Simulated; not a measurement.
# HfCuSi2: a trial structure relaxed, part 3 of 3

Aim: relax HfCuSi2 from this start, LiRhO2 type (R-3m, No. 166), and see where it ends.

DFT PBE, scalar-relativistic, plane waves, PAW.

### Step 5. A further run, with the input changed


input.yaml

```yaml
crystal:
  lattice:
    - [2.003183564, 1.1565385699, 4.4423357355]
    - [-2.003183564, 1.1565385699, 4.4423357355]
    - [0.0, -2.3130771398, 4.4423357355]
  atoms:
    - { symbol: Hf, position: [0.0, 0.0, 0.0] }
    - { symbol: Si, position: [0.2173448892, 0.2173448892, 0.2173448892] }
    - { symbol: Si, position: [0.7826551108, 0.7826551108, 0.7826551108] }
    - { symbol: Cu, position: [0.5, 0.5, 0.5] }
basis:
  ecutwfc: 420
kpoints:
  mp_grid: { grid: [12, 12, 12] }
hamiltonian:
  xc: pbe
scf:
  occupations: { method: gaussian, width: 0.1 }
  max_iter: 3
output:
  forces: true
  eigenvalues: true
  stress: true
```

Command:

```bash
dft run input.yaml --threads 1 --pin off --max-ram 2560MiB --backend cpu --events-out ev --progress --plain --runs-dir out
```

Standard output:

```text
Warning: RAYON_NUM_THREADS=1 ignored (pool sized by the plan → 1); use --threads N
Engine: dft, aarch64-unknown-linux-gnu
Pseudopotentials: kind: paw
Pseudopotential: Hf, paw, valence charge 26, recommended cutoff 420 eV (normal), Hf.paw
Pseudopotential: Si, paw, valence charge 4, recommended cutoff 420 eV (normal), Si.paw
Pseudopotential: Cu, paw, valence charge 19, recommended cutoff 420 eV (normal), Cu.paw
Functional definition: PBE
  parameter kappa = 0.804
  parameter beta = 0.06672455060314922
  exchange = pbe_x(kappa = kappa, mu = beta*pi^2/3)
  correlation = pbe_c(beta = beta)
Crystal: 4 atoms, lattice volume = 61.751 Å³
Basis set: ecut = 420 eV, 1221 PW (Γ), exchange–correlation on 72×72×72 points (8 copies of the dense FFT grid, shifted against one another)
Bands: 32, of which v1, the nominal top of the filled ones, is band 27 counted from 1 (26 counted from 0)
Symmetry: 12 space group operations
Space group: R-3m (ITA 166), of the structure as read, at distance tolerance 4.0e-5 Å
k-points: 189 of 1728
Non-local potential: Hf, projectors of the file, l = 0: 3, l = 1: 2, l = 2: 2, l = 3: 3
Non-local potential: Si, projectors of the file, l = 0: 2, l = 1: 2, l = 2: 2
Non-local potential: Cu, projectors of the file, l = 0: 3, l = 1: 2, l = 2: 3, l = 3: 1
PAW form: soft (Blöchl's): semilocal exchange-correlation on the pseudo side does not see the compensation charge
PAW one-centre angular grid: Hf, 590 points (default); XC on 64 Gauss nodes
PAW one-centre angular grid: Si, 110 points (default); XC on 64 Gauss nodes
PAW one-centre angular grid: Cu, 590 points (default); XC on 64 Gauss nodes
Initial density: superposition of atomic densities (neutral atoms: chi_scale 0, normalization atom), corrected by the library's trained network
Initial wavefunctions: pseudopotential atomic-orbital guess
Functional: x = pbe(κ = 0.804, μ = 0.2195149727645171), c = pbe(β = 0.06672455060314922)
SCF iter   1: F=—  HF=-23618.874861 eV  |F-HF|=—  |Δ(HF+E_count)|=         —  Δρ=6.05e-3  dr2=3.35e-2  ethr=1.77e-3  ⟨swp⟩=4.2  Hψ=57161  notcnv=0
preconditioner: auto → Kerker (q_TF=auto, 2.660 Å⁻¹)  [metal: Δε(μ)=0.004 eV  Ē_g=10.075 eV  σ=0.100 eV  W_gap=0.02  n_scr=20 (ndim 8)  ℏωp=28.7 eV  f_vac=0.000  D(μ)=2.23/eV (n_scr^D=14)]
SCF iter   2: F=—  HF=-23618.870755 eV  |F-HF|=—  |Δ(HF+E_count)|=   4.11e-3  Δρ=2.88e-3  dr2=8.89e-3  ethr=6.32e-5  ⟨swp⟩=3.1  Hψ=32649  notcnv=0
SCF iter   3: F=—  HF=-23618.869476 eV  |F-HF|=—  |Δ(HF+E_count)|=   1.28e-3  Δρ=1.99e-3  dr2=2.28e-3  ethr=1.68e-5  ⟨swp⟩=3.2  Hψ=34031  notcnv=0
Error: did not converge after 3 iterations: dr2 = 2.28e-3 (threshold 1.00e-7), under the density mixer `msr1`, which `scf.mixing.algorithm: auto` chose by the deck's other keys (type `scf.mixing.algorithm: msr1` to keep it); raise `scf.max_iter`, which need not help a stalled SCF, or adjust the mixing (`scf.mixing`) or, under a smearing, its width (`scf.occupations.width`, in either direction: another width is another result); this SCF holds its density and magnetisation to the symmetry operations that it keeps, and cannot end on a state that breaks one of them: if the state sought breaks one, re-run with `crystal.symmetry.detect: false`, without `crystal.symmetry.time_reversal: true`, on a non-collinear deck whose state breaks time reversal, with `crystal.symmetry.time_reversal: false` beside it (there exact exchange or a DFT+U term alone can polarise the run; a magnetic state wants starting moments), where the deck allows it (that run may end on another state, and need not converge either); this run sums exchange and correlation on more points than the dense box has (`basis.xc_grid`), where a deck that converges on the dense box may not converge: try another level (where the key is left out runs that use forces, runs that use the stress, dielectric runs by a finite field, finite-displacement phonons, runs of phonons.displacement_patterns under a GGA or a meta-GGA, phonons by method: dfpt, dielectric runs by the response, runs on support functions, runs on PAW files under a meta-GGA or a hybrid on one, runs at kind: all_electron or under a hybrid on a GGA, runs under a text's formulas of a gradient, and runs on PAW files that evaluate rPW86 or Becke's exchange or LYP's correlation can take a finer level, which can go by the root key accuracy; a number is taken as typed), or, where it is served, `1`, the dense box, on which forces and the stress change with where the atoms sit on the grid; a lower level also moves a field's Born charges, by the response (dielectric, § Limitations, in the input reference) or by a finite field; under a meta-GGA, try another mixer (`scf.mixing.algorithm: anderson` or `broyden`); mind that the stability of the state on which such a run converges can go unchecked at the default of `scf.lower_state_search`; see `basis.xc_grid`, Limitations — the other mixer that `auto` picks from is left to try (`scf.mixing.algorithm: broyden`); it can need more iterations, either can converge an SCF that the other leaves open, and the two can end on different states; the input reference at `scf.mixing.algorithm` says more, and from which start to try it
```

Wall time 14 s (1 thread of Arm Neoverse V2, shared host); peak memory 0.53 GiB.

Residual by cycle in both runs. The quantity is the density residual dr2, in eV.

```csv
cycle,this run,step 4
1,0.0335,0.0331
2,0.00889,0.00866
3,0.00228,0.00182
4,-,3.9e-5
5,-,2.0e-6
6,-,5.8e-7
7,-,2.4e-7
8,-,7.0e-8
```

### Step 6. Reading the log

No self-consistency after 3 cycles. The density residual dr2 fell from 0.0335 to 0.00228 eV (threshold 1.0e-7) and was still falling. Its numbers are not properties of the system.

Look at the input: scf.max_iter is 3. The cap on SCF cycles is too low for this system: the loop was cut off before the input and output densities agreed.

What to do: delete scf.max_iter (the default then holds).

### Step 7. Results

The summary covers parts 1 to 3. Changes of volume or cell count from the first structure of part 1.

Formation energies count from the elements, computed with the same settings in runs not shown here.

| quantity | value |
| --- | --- |
| cell (conventional) | a = 4.006 Å, b = 4.006 Å, c = 13.327 Å, α = 90.00°, β = 90.00°, γ = 120.00° |
| space group | R-3m (No. 166) |
| volume | 15.44 Å³/atom |
| gap on the mesh | none (metal) |
| formation energy from the elements | -0.177 eV/atom |

**Reading.** The space group stayed R-3m, and from the first guess the volume went from 15.09 to 15.44 Å³/atom. With -0.18 eV/atom it lies under the elements, which doesn't yet make it stable against other compounds of them. Spin-orbit coupling is left out for Hf.
